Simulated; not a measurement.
# ScHg: structure types compared

Aim: relax 2 candidate structures of ScHg by the same steps and rank them by energy.

Program: an electronic-structure code. Level of theory: DFT PBE, scalar-relativistic, plane waves, PAW. These are calculated values, not measurements.

**1. The system as given**

Symmetry: P6/mmm, No. 191, hexagonal system. The conventional cell has a = 5.614 Å, b = 5.614 Å, c = 4.530 Å, α = 90.00°, β = 90.00°, γ = 120.00°. Sc (site symmetry mmm) is surrounded by 6 Hg at 2.78 to 2.81 Å and 4 Sc at 2.81 Å. Around Hg (site symmetry 6/mmm) lie 6 Sc at 2.81 Å. Hg (site symmetry -6m2) is surrounded by 6 Sc at 2.78 Å.

Structure file:

```xyz
6
Lattice="5.6141 0.0000 0.0000 -2.8071 4.8620 0.0000 0.0000 0.0000 4.5296" Properties=species:S:1:pos:R:3 pbc="T T T"
Sc    2.8071    0.0000    0.0000
Sc    1.4035    2.4310    0.0000
Sc   -1.4035    2.4310    0.0000
Hg    0.0000    0.0000    0.0000
Hg    0.0000    3.2413    2.2648
Hg    2.8071    1.6207    2.2648
```

This is candidate A: CoSn type (P6/mmm, No. 191).

**2. A first look at the start (candidate A)**

The input, input.yaml:

```yaml
crystal:
  lattice:
    - [5.6141174648, 0.0, 0.0]
    - [-2.8070587324, 4.8619683444, 0.0]
    - [0.0, 0.0, 4.5295720454]
  atoms:
    - { symbol: Sc, position: [0.5, 0.0, 0.0] }
    - { symbol: Sc, position: [0.5, 0.5, 0.0] }
    - { symbol: Sc, position: [0.0, 0.5, 0.0] }
    - { symbol: Hg, position: [0.0, 0.0, 0.0] }
    - { symbol: Hg, position: [0.3333333333, 0.6666666667, 0.5] }
    - { symbol: Hg, position: [0.6666666667, 0.3333333333, 0.5] }
basis:
  ecutwfc: 420
kpoints:
  mp_grid: { grid: [6, 6, 4] }
hamiltonian:
  xc: pbe
scf:
  occupations: { method: gaussian, width: 0.1 }
  lower_state_search: "off"
output:
  forces: true
  stress: true
  eigenvalues: true
```

Run with:

```sh
dft run input.yaml --threads 1 --pin off --max-ram 2560MiB --backend cpu --events-out ev --progress --plain --runs-dir out
```

The log of the run (excerpt; [...] marks lines left out):

```text
Warning: RAYON_NUM_THREADS=1 ignored (pool sized by the plan → 1); use --threads N
[...]
Pseudopotentials: kind: paw
Pseudopotential: Sc, paw, valence charge 11, recommended cutoff 420 eV (normal), Sc.paw
Pseudopotential: Hg, paw, valence charge 20, recommended cutoff 420 eV (normal), Hg.paw
Functional definition: PBE
[...]
Crystal: 6 atoms, lattice volume = 123.638 Å³
Basis set: ecut = 420 eV, 2415 PW (Γ), exchange–correlation on 80×80×64 points (8 copies of the dense FFT grid, shifted against one another)
Bands: 56, of which v1, the nominal top of the filled ones, is band 47 counted from 1 (46 counted from 0)
Symmetry: 24 space group operations
Space group: P6/mmm (ITA 191), of the structure as read, at distance tolerance 5.0e-5 Å
[...]
SCF converged after 7 iterations
Free energy (F): -47846.103287 eV
[...]
E sigma→0 (E₀):  -47846.088335 eV
Entropy (-TS):   -0.029903 eV (-4.984 meV/atom)
Fermi energy:    14.682761 eV
[...]
--- Forces (eV/Å), atoms counted from 1 ---
  atom   1  Sc    -0.00000000     0.00000000     0.00000000
  atom   2  Sc     0.00000000    -0.00000000     0.00000000
  atom   3  Sc    -0.00000000     0.00000000     0.00000000
  atom   4  Hg    -0.00000000     0.00000000     0.00000000
  atom   5  Hg     0.00000000     0.00000000     0.00000000
  atom   6  Hg     0.00000000    -0.00000000     0.00000000
[...]
--- Stress (GPa, compression-positive) ---
       24.922839      -0.000000       0.000000
        0.000000      24.922839       0.000000
        0.000000       0.000000      21.657143
  P = ⅓ Tr σ = 23.8343 GPa (238.343 kbar)
--- Band table (eV; the first three rows and the last of 21) ---
[...]
```

Run time: 7.7 s. Hardware: 1 thread of Arm Neoverse V2, shared host; peak memory 0.43 GiB.

From the probe: pressure 23.8 GPa, largest force 0.00 eV/Å, gap on this mesh none (metal). With stress or forces this large, a rough relaxation on a coarse mesh goes ahead of the careful one.

**3. A loose first relaxation (candidate A)**

input.yaml, as its differences from that of step 2:

```diff
@@ -25 +25,6 @@
   eigenvalues: true
+relax:
+  adjacent_minimum: "off"
+  f_tol: 0.04
+  max_steps: 70
+  cell: { stress_tol: 0.4 }
```

Run with:

```sh
dft run input.yaml --threads 1 --pin off --max-ram 2560MiB --backend cpu --events-out ev --progress --plain --runs-dir out
```

The log of the run:

```text
Warning: RAYON_NUM_THREADS=1 ignored (pool sized by the plan → 1); use --threads N
Engine: dft, aarch64-unknown-linux-gnu
Pseudopotentials: kind: paw
Pseudopotential: Sc, paw, valence charge 11, recommended cutoff 420 eV (normal), Sc.paw
Pseudopotential: Hg, paw, valence charge 20, recommended cutoff 420 eV (normal), Hg.paw
Functional definition: PBE
  parameter kappa = 0.804
  parameter beta = 0.06672455060314922
  exchange = pbe_x(kappa = kappa, mu = beta*pi^2/3)
  correlation = pbe_c(beta = beta)
Crystal: 6 atoms, lattice volume = 123.638 Å³
Basis set: ecut = 420 eV, 2415 PW (Γ), exchange–correlation on 80×80×64 points (8 copies of the dense FFT grid, shifted against one another)
Bands: 56, of which v1, the nominal top of the filled ones, is band 47 counted from 1 (46 counted from 0)
Symmetry: 24 space group operations
Space group: P6/mmm (ITA 191), of the structure as read, at distance tolerance 5.0e-5 Å
k-points: 21 of 144
Non-local potential: Sc, projectors of the file, l = 0: 3, l = 1: 2, l = 2: 3, l = 3: 1
Non-local potential: Hg, projectors of the file, l = 0: 3, l = 1: 2, l = 2: 2, l = 3: 1
PAW form: soft (Blöchl's): semilocal exchange-correlation on the pseudo side does not see the compensation charge
PAW one-centre angular grid: Sc, 590 points (default); XC on 64 Gauss nodes
PAW one-centre angular grid: Hg, 590 points (default); XC on 64 Gauss nodes
Initial density: superposition of atomic densities (neutral atoms: chi_scale 0, normalization atom), corrected by the library's trained network
Initial wavefunctions: pseudopotential atomic-orbital guess
Functional: x = pbe(κ = 0.804, μ = 0.2195149727645171), c = pbe(β = 0.06672455060314922)
SCF iter   1: F=—  HF=-47846.111928 eV  |F-HF|=—  |Δ(HF+E_count)|=         —  Δρ=4.75e-3  dr2=2.66e-2  ethr=1.77e-3  ⟨swp⟩=5.3  Hψ=3679  notcnv=0
preconditioner: auto → LDOS  [metal: Δε(μ)=0.072 eV  Ē_g=7.802 eV  σ=0.100 eV  W_gap=0.39  n_scr=32 (ndim 8)  ℏωp=22.4 eV  f_vac=0.036  D(μ)=5.43/eV (n_scr^D=46)  β→1.0]
SCF iter   2: F=—  HF=-47846.103626 eV  |F-HF|=—  |Δ(HF+E_count)|=   8.30e-3  Δρ=1.78e-3  dr2=2.54e-3  ethr=2.86e-5  ⟨swp⟩=2.0  Hψ=2215  notcnv=0  defer=55
SCF iter   3: F=—  HF=-47846.103385 eV  |F-HF|=—  |Δ(HF+E_count)|=   2.41e-4  Δρ=4.90e-4  dr2=3.70e-4  ethr=2.73e-6  ⟨swp⟩=2.0  Hψ=1846  notcnv=0  defer=55
SCF iter   4: F=—  HF=-47846.103343 eV  |F-HF|=—  |Δ(HF+E_count)|=   4.17e-5  Δρ=2.20e-4  dr2=5.40e-5  ethr=3.97e-7  ⟨swp⟩=2.0  Hψ=1594  notcnv=0  defer=55
SCF iter   5: F=—  HF=-47846.103288 eV  |F-HF|=—  |Δ(HF+E_count)|=   5.56e-5  Δρ=6.77e-5  dr2=6.65e-6  ethr=5.81e-8  ⟨swp⟩=2.0  Hψ=2032  notcnv=0  defer=55
SCF iter   6: F=—  HF=-47846.103287 eV  |F-HF|=—  |Δ(HF+E_count)|=   9.86e-7  Δρ=1.62e-5  dr2=3.84e-7  ethr=7.15e-9  ⟨swp⟩=2.0  Hψ=1575  notcnv=0  defer=55
SCF iter   7: F=-47846.103287 eV  HF=-47846.103287 eV  |F-HF|=6.35e-9  |Δ(HF+E_count)|=   2.63e-8  Δρ=4.16e-6  dr2=1.43e-8  ethr=1.08e-10  ⟨swp⟩=9.1  Hψ=4281  notcnv=0
SCF 1 converged in 7 iterations: F = -47846.103287 eV  dr2 = 1.43e-8
relax step   1: F+E_penalty+E_count = -47846.10328678 eV  Δ(F+E_penalty+E_count) = +0.000e0 eV  max|allowed force component| = 1.137e-17 eV/Å  Δτ_max = 0.0000 Å  P = +23.834 GPa  Ω = 123.638 Å³  (7 SCF iters, dr2 threshold 1.00e-7 eV, accepted)
Crystal: 6 atoms, lattice volume = 141.643 Å³
Basis set: ecut = 420 eV, 2763 PW (Γ), exchange–correlation on 80×80×64 points (8 copies of the dense FFT grid, shifted against one another)
Initial density: handed on by an earlier stage of this run
Initial wavefunctions: those handed on with the density
iter 1 solved again at ethr=2.20e-3 eV; its pass at ethr=3.10e-3 eV (dr2=2.05e0 eV) is discarded
SCF iter   1: F=—  HF=-47848.354436 eV  |F-HF|=—  |Δ(HF+E_count)|=         —  Δρ=2.17e-2  dr2=2.06e0  ethr=2.20e-3  ⟨swp⟩=1.1  Hψ=5549  notcnv=0
preconditioner: auto → LDOS  [metal: Δε(μ)=0.004 eV  Ē_g=7.935 eV  σ=0.100 eV  W_gap=0.02  n_scr=44 (ndim 8)  ℏωp=20.9 eV  f_vac=0.056  D(μ)=7.24/eV (n_scr^D=70)  β→1.0]
SCF iter   2: F=—  HF=-47847.938147 eV  |F-HF|=—  |Δ(HF+E_count)|=   4.16e-1  Δρ=1.58e-2  dr2=3.01e-1  ethr=2.20e-3  ⟨swp⟩=2.9  Hψ=2039  notcnv=0  defer=2
SCF iter   3: F=—  HF=-47847.905941 eV  |F-HF|=—  |Δ(HF+E_count)|=   3.22e-2  Δρ=7.55e-3  dr2=8.68e-2  ethr=3.24e-4  ⟨swp⟩=2.0  Hψ=2421  notcnv=0  defer=56
SCF iter   4: F=—  HF=-47847.883893 eV  |F-HF|=—  |Δ(HF+E_count)|=   2.20e-2  Δρ=1.85e-3  dr2=8.64e-3  ethr=9.33e-5  ⟨swp⟩=2.0  Hψ=1491  notcnv=0  defer=56
SCF iter   5: F=—  HF=-47847.882449 eV  |F-HF|=—  |Δ(HF+E_count)|=   1.44e-3  Δρ=4.42e-4  dr2=5.10e-4  ethr=9.29e-6  ⟨swp⟩=2.0  Hψ=1512  notcnv=0  defer=56
SCF iter   6: F=—  HF=-47847.882392 eV  |F-HF|=—  |Δ(HF+E_count)|=   5.72e-5  Δρ=1.59e-4  dr2=3.33e-5  ethr=5.48e-7  ⟨swp⟩=2.0  Hψ=1597  notcnv=0  defer=56
SCF iter   7: F=-47847.882386 eV  HF=-47847.882386 eV  |F-HF|=5.00e-7  |Δ(HF+E_count)|=   6.02e-6  Δρ=2.59e-5  dr2=4.81e-7  ethr=6.45e-10  ⟨swp⟩=8.4  Hψ=5971  notcnv=0
SCF 2 converged in 7 iterations: F = -47847.882386 eV  dr2 = 4.81e-7
relax step   2: F+E_penalty+E_count = -47847.88238604 eV  Δ(F+E_penalty+E_count) = -1.779e0 eV  max|allowed force component| = 2.583e-17 eV/Å  Δτ_max = 0.0000 Å  P = +9.115 GPa  Ω = 141.643 Å³  energy of the carried Pulay correction = -5.187e-3 eV  (7 SCF iters, dr2 threshold 6.00e-7 eV, accepted)
Crystal: 6 atoms, lattice volume = 155.823 Å³
Basis set: ecut = 420 eV, 2997 PW (Γ), exchange–correlation on 80×80×64 points (8 copies of the dense FFT grid, shifted against one another)
iter 1 solved again at ethr=9.07e-4 eV; its pass at ethr=3.10e-3 eV (dr2=8.44e-1 eV) is discarded
SCF iter   1: F=—  HF=-47848.593858 eV  |F-HF|=—  |Δ(HF+E_count)|=         —  Δρ=1.32e-2  dr2=8.53e-1  ethr=9.07e-4  ⟨swp⟩=1.0  Hψ=5098  notcnv=0
preconditioner: auto → LDOS  [metal: Δε(μ)=0.056 eV  Ē_g=7.377 eV  σ=0.100 eV  W_gap=0.31  n_scr=44 (ndim 8)  ℏωp=20.0 eV  f_vac=0.063  D(μ)=5.42/eV (n_scr^D=44)  β→1.0]
SCF iter   2: F=—  HF=-47848.426815 eV  |F-HF|=—  |Δ(HF+E_count)|=   1.67e-1  Δρ=9.66e-3  dr2=1.27e-1  ethr=9.07e-4  ⟨swp⟩=3.0  Hψ=1925  notcnv=0
SCF iter   3: F=—  HF=-47848.403816 eV  |F-HF|=—  |Δ(HF+E_count)|=   2.30e-2  Δρ=4.12e-3  dr2=2.77e-2  ethr=1.36e-4  ⟨swp⟩=2.0  Hψ=2381  notcnv=0  defer=12
SCF iter   4: F=—  HF=-47848.395889 eV  |F-HF|=—  |Δ(HF+E_count)|=   7.93e-3  Δρ=7.01e-4  dr2=1.22e-3  ethr=2.98e-5  ⟨swp⟩=2.0  Hψ=1500  notcnv=0  defer=12
SCF iter   5: F=—  HF=-47848.395760 eV  |F-HF|=—  |Δ(HF+E_count)|=   1.29e-4  Δρ=1.77e-4  dr2=6.29e-5  ethr=1.31e-6  ⟨swp⟩=2.0  Hψ=1410  notcnv=0  defer=12
SCF iter   6: F=—  HF=-47848.395806 eV  |F-HF|=—  |Δ(HF+E_count)|=   4.57e-5  Δρ=7.84e-5  dr2=8.55e-6  ethr=6.76e-8  ⟨swp⟩=2.0  Hψ=1598  notcnv=0  defer=12
SCF iter   7: F=-47848.395805 eV  HF=-47848.395805 eV  |F-HF|=2.35e-7  |Δ(HF+E_count)|=   9.55e-7  Δρ=1.42e-5  dr2=1.65e-7  ethr=6.45e-10  ⟨swp⟩=7.6  Hψ=5022  notcnv=0
SCF 3 converged in 7 iterations: F = -47848.395805 eV  dr2 = 1.65e-7
relax step   3: F+E_penalty+E_count = -47848.39580500 eV  Δ(F+E_penalty+E_count) = -5.134e-1 eV  max|allowed force component| = 3.508e-17 eV/Å  Δτ_max = 0.0000 Å  P = +2.232 GPa  Ω = 155.823 Å³  energy of the carried Pulay correction = -8.789e-3 eV  (7 SCF iters, dr2 threshold 6.00e-7 eV, accepted)
[... 12 lines left out ...]
relax step   4: F+E_penalty+E_count = -47848.44299999 eV  Δ(F+E_penalty+E_count) = -4.719e-2 eV  max|allowed force component| = 1.812e-17 eV/Å  Δτ_max = 0.0000 Å  P = +0.290 GPa  Ω = 161.105 Å³  energy of the carried Pulay correction = -1.004e-2 eV  (7 SCF iters, dr2 threshold 6.00e-7 eV, accepted)
[... 10 lines left out ...]
relax step   5: F+E_penalty+E_count = -47848.44448598 eV  Δ(F+E_penalty+E_count) = -1.486e-3 eV  max|allowed force component| = 1.619e-17 eV/Å  Δτ_max = 0.0000 Å  P = -0.022 GPa  Ω = 162.007 Å³  energy of the carried Pulay correction = -1.024e-2 eV  (5 SCF iters, dr2 threshold 4.70e-7 eV, accepted)
[... 12 lines left out ...]
relax step   6: F+E_penalty+E_count = -47848.46870183 eV  Δ(F+E_penalty+E_count) = -2.422e-2 eV  max|allowed force component| = 1.388e-17 eV/Å  Δτ_max = 0.0000 Å  P = +0.289 GPa  Ω = 162.007 Å³  stress off target by 4.32e-1 GPa  SCF on the basis re-selected at this cell (its energy is not comparable with the rows above)  (7 SCF iters)
[... 11 lines left out ...]
relax step   7: F+E_penalty+E_count = -47848.47072080 eV  Δ(F+E_penalty+E_count) = -2.019e-3 eV  max|allowed force component| = 6.553e-18 eV/Å  Δτ_max = 0.0000 Å  P = +0.039 GPa  Ω = 162.874 Å³  energy of the carried Pulay correction = -1.844e-4 eV  (5 SCF iters, dr2 threshold 4.67e-7 eV, accepted)
Basis set: ecut = 420 eV, 3159 PW (Γ), exchange–correlation on 90×90×64 points (8 copies of the dense FFT grid, shifted against one another)
iter 1 solved again at ethr=9.70e-8 eV; its pass at ethr=3.10e-3 eV (dr2=9.02e-5 eV) is discarded
SCF iter   1: F=—  HF=-47848.470494 eV  |F-HF|=—  |Δ(HF+E_count)|=         —  Δρ=1.26e-4  dr2=7.98e-7  ethr=9.70e-8  ⟨swp⟩=3.4  Hψ=6774  notcnv=0
preconditioner: auto → LDOS  [metal: Δε(μ)=0.021 eV  Ē_g=6.806 eV  σ=0.100 eV  W_gap=0.12  n_scr=44 (ndim 8)  ℏωp=19.5 eV  f_vac=0.061  D(μ)=4.93/eV (n_scr^D=32)  β→1.0]
SCF iter   2: F=—  HF=-47848.470902 eV  |F-HF|=—  |Δ(HF+E_count)|=   4.07e-4  Δρ=5.55e-6  dr2=7.15e-8  ethr=8.58e-10  ⟨swp⟩=2.0  Hψ=1714  notcnv=0
SCF iter   3: F=—  HF=-47848.470902 eV  |F-HF|=—  |Δ(HF+E_count)|=  8.80e-10  Δρ=4.97e-6  dr2=4.24e-8  ethr=7.69e-11  ⟨swp⟩=2.0  Hψ=2090  notcnv=0
SCF iter   4: F=-47848.470902 eV  HF=-47848.470902 eV  |F-HF|=1.56e-8  |Δ(HF+E_count)|=   2.83e-8  Δρ=1.40e-6  dr2=2.99e-9  ethr=4.13e-12  ⟨swp⟩=4.7  Hψ=5575  notcnv=0
SCF 8 converged in 4 iterations: F = -47848.470902 eV  dr2 = 2.99e-9
relax step   8: F+E_penalty+E_count = -47848.47090152 eV  Δ(F+E_penalty+E_count) = -1.807e-4 eV  max|allowed force component| = 1.927e-18 eV/Å  Δτ_max = 0.0000 Å  P = +0.037 GPa  Ω = 162.874 Å³  stress off target by 6.32e-2 GPa  SCF on the basis re-selected at this cell (its energy is not comparable with the rows above)  (4 SCF iters)
basis re-selected at this cell: Δ(F+E_penalty+E_count) = -1.807e-4 eV, ΔP = -0.001 GPa vs the last step (what re-selecting the basis moved, of the pressure what is left beyond the Pulay correction that the steps carried, after the strain that the cell walked since its last selection, with what the two solves' SCF thresholds leave and, on support functions, any second-order correction that the steps lacked; it is no measure of the basis error at this ecutwfc). The dense FFT grid was sized anew with the basis: this SCF ran on 45×45×32 points, the steps before it on 45×45×36, so part of this shift can come from that change (see relax.cell in the input reference). This SCF's stress stands 6.32e-2 GPa from its target on what of the cell is left free (relax.cell.stress_tol is 4.00e-1 GPa) and its largest allowed force component is 1.93e-18 eV/Å (relax.f_tol is 4.00e-2 eV/Å): within both
SCF converged after 4 iterations
Free energy (F): -47848.470902 eV
Harris-Foulkes:  -47848.470902 eV  (|F-HF|=1.56e-8)
Internal energy: -47848.446267 eV  (E = F + TS)
E sigma→0 (E₀):  -47848.458584 eV
Entropy (-TS):   -0.024634 eV (-4.106 meV/atom)
Fermi energy:    10.379095 eV
--- Per-component energies (eV) ---
  E_band       = -1934.991120
  E_kinetic    = 2593.421205
  E_local      = -12016.435819  (includes V_loc(G=0)·N_el)
  E_nonlocal   = 459.146928
  E_hartree    = 4937.376298
  E_xc         = -976.264788
  E_vxc        = -1176.919419  (∫ρ·V_xc dr)
  E_paw        = -32696.404454  (= ΣΔE_a)
  E_vpaw       = -1668.963832  (= ΣTr[D̂ρ^β])
  E_aug_tail   = 0.002830  (compensation charges beyond the density's cutoff)
  E_ewald      = -10149.288468
  E_smearing   = -0.024634  (= −TS)
  E_closure    = -0.000000  (closes the sum)
  Σ components = -47848.470902   (vs F -47848.470902, Δ=0.00e0)
--- Forces (eV/Å), atoms counted from 1 ---
  atom   1  Sc     0.00000000     0.00000000     0.00000000
  atom   2  Sc     0.00000000     0.00000000     0.00000000
  atom   3  Sc     0.00000000     0.00000000     0.00000000
  atom   4  Hg    -0.00000000     0.00000000     0.00000000
  atom   5  Hg     0.00000000     0.00000000     0.00000000
  atom   6  Hg     0.00000000     0.00000000     0.00000000
  max |Σ_I F_I| component: 4.63e-18 eV/Å
--- Stress (GPa, compression-positive) ---
        0.063238       0.000000       0.000000
        0.000000       0.063238       0.000000
        0.000000       0.000000      -0.015117
  P = ⅓ Tr σ = 0.0371 GPa (0.371 kbar)
--- Band table (eV; the first three rows and the last of 21) ---
  k-point 0: bands = ["-104.9728", "-104.9728", "-104.5499", "-53.4004", "-53.4000", "-53.3760", "-53.3760", "-53.3737", "-53.3737", "-52.9991", "-52.9991", "-52.9000", "-39.5634", "-39.5160", "-39.5160", "-18.3212", "-18.2713", "-18.2529", "-18.2529", "-18.2234", "-18.2234", "-18.0719", "-17.9308", "-17.9308", "2.7479", "3.0698", "3.0698", "3.0820", "3.0820", "3.1490", "3.1490", "3.1527", "3.2426", "3.3471", "3.3471", "3.3914", "3.3914", "3.7090", "3.7485", "3.7485", "6.2044", "7.1810", "9.3059", "9.3398", "9.3398", "9.9025", "10.5408", "10.5408", "10.9758", "10.9803", "10.9803", "11.5729", "11.5729", "12.7641", "12.9262", "12.9262"]
  k-point 1: bands = ["-104.9728", "-104.9728", "-104.5499", "-53.4005", "-53.4001", "-53.3760", "-53.3760", "-53.3737", "-53.3737", "-52.9991", "-52.9991", "-52.9001", "-39.5631", "-39.5160", "-39.5160", "-18.3187", "-18.2759", "-18.2530", "-18.2530", "-18.2237", "-18.2237", "-18.0719", "-17.9311", "-17.9311", "2.9507", "2.9548", "2.9548", "3.1250", "3.1363", "3.1363", "3.1788", "3.1788", "3.3128", "3.3128", "3.4187", "3.4283", "3.4283", "3.7523", "3.7523", "3.8882", "6.0699", "6.8786", "8.6302", "9.8801", "9.8801", "9.9611", "10.5496", "10.5496", "10.9974", "10.9974", "11.1002", "11.5038", "11.5038", "12.7078", "12.9229", "12.9229"]
  k-point 2: bands = ["-104.9728", "-104.9728", "-104.5499", "-53.4005", "-53.4001", "-53.3760", "-53.3760", "-53.3737", "-53.3737", "-52.9991", "-52.9991", "-52.9001", "-39.5629", "-39.5161", "-39.5161", "-18.3161", "-18.2805", "-18.2531", "-18.2531", "-18.2239", "-18.2239", "-18.0718", "-17.9314", "-17.9314", "2.8654", "2.8654", "3.0889", "3.0962", "3.1966", "3.1966", "3.2029", "3.2029", "3.2783", "3.2783", "3.4484", "3.4484", "3.5426", "3.7515", "3.7515", "4.6734", "5.3350", "6.6642", "7.8505", "10.5243", "10.5243", "10.5457", "10.5457", "10.6416", "11.1383", "11.3295", "11.3295", "11.4639", "11.4639", "12.6517", "12.6534", "12.6800"]
  k-point 20: bands = ["-104.9728", "-104.9728", "-104.5499", "-53.4003", "-53.4003", "-53.3762", "-53.3749", "-53.3749", "-53.3735", "-52.9991", "-52.9991", "-52.9001", "-39.5395", "-39.5395", "-39.5161", "-18.2523", "-18.2523", "-18.2240", "-18.2216", "-18.1943", "-18.1943", "-18.0955", "-18.0955", "-17.9666", "2.8593", "3.0206", "3.0279", "3.0279", "3.0725", "3.0725", "3.2122", "3.3054", "3.3054", "3.4803", "3.4803", "3.5546", "3.6727", "3.6727", "3.6957", "5.6136", "5.6136", "6.2316", "8.0923", "8.0923", "8.8502", "10.1395", "10.1395", "10.8688", "10.8688", "10.8960", "11.7211", "11.7211", "12.0585", "12.4090", "12.4090", "12.5879"]
--- Relaxed structure (6 steps of the walk, 6 accepted, 2 SCFs on fresh bases) ---
  F+E_penalty+E_count = -47848.47090152 eV   max|allowed force component| = 1.927e-18 eV/Å   (the final SCF, on the basis selected at the relaxed cell)
  cell:  # Å, volume = 162.8741 Å³
    - [6.276707830297773, -5.606848619772289e-34, 0.0]
    - [-3.1383539151488864, 5.435788433170576, 0.0]
    - [0.0, 0.0, 4.773728229017055]
  atoms:
    - { symbol: Sc, position: [0.5, 5.611720524067388e-35, 0.0] }
    - { symbol: Sc, position: [0.5, 0.5, 0.0] }
    - { symbol: Sc, position: [0.0, 0.5, 0.0] }
    - { symbol: Hg, position: [7.868371119259294e-35, 9.903036218942453e-36, 0.0] }
    - { symbol: Hg, position: [0.33333333333333326, 0.6666666666666666, 0.49999999999999994] }
    - { symbol: Hg, position: [0.6666666666666666, 0.3333333333333333, 0.49999999999999994] }
```

It took 80 s on 1 thread of Arm Neoverse V2, shared host; peak memory 0.5 GiB.

Relaxation path:

```
step  energy from step 1 (eV/cell)  largest force component (eV/Å)  pressure (GPa)  volume (Å³)
   1                        0.0000                          0.0000           23.83       123.64
   2                       -1.7791                          0.0000            9.11       141.64
   3                       -2.2925                          0.0000            2.23       155.82
   4                       -2.3397                          0.0000            0.29       161.10
   5                       -2.3412                          0.0000           -0.02       162.01
   6                       -2.3654                          0.0000            0.29       162.01
   7                       -2.3674                          0.0000            0.04       162.87
   8                       -2.3676                          0.0000            0.04       162.87
```

Step 1 is the start. Steps 6, 8 each repeat the geometry before them on a plane-wave basis chosen anew, so the energy can jump there without any move.

|  | before | after | change |
| --- | --- | --- | --- |
| a (Å) | 5.614 | 6.277 | +11.8 % |
| b (Å) | 5.614 | 6.277 | +11.8 % |
| c (Å) | 4.530 | 4.774 | +5.4 % |
| volume (Å³/atom) | 20.61 | 27.15 | +31.7 % |
| shortest distance (Å) | 2.785 | 2.997 | +7.6 % |
| space group (0.01 Å) | P6/mmm | P6/mmm | same |

The run keeps the 24 symmetry operations of the start, so it could not have lowered the symmetry.

[end of part 1 of 3]
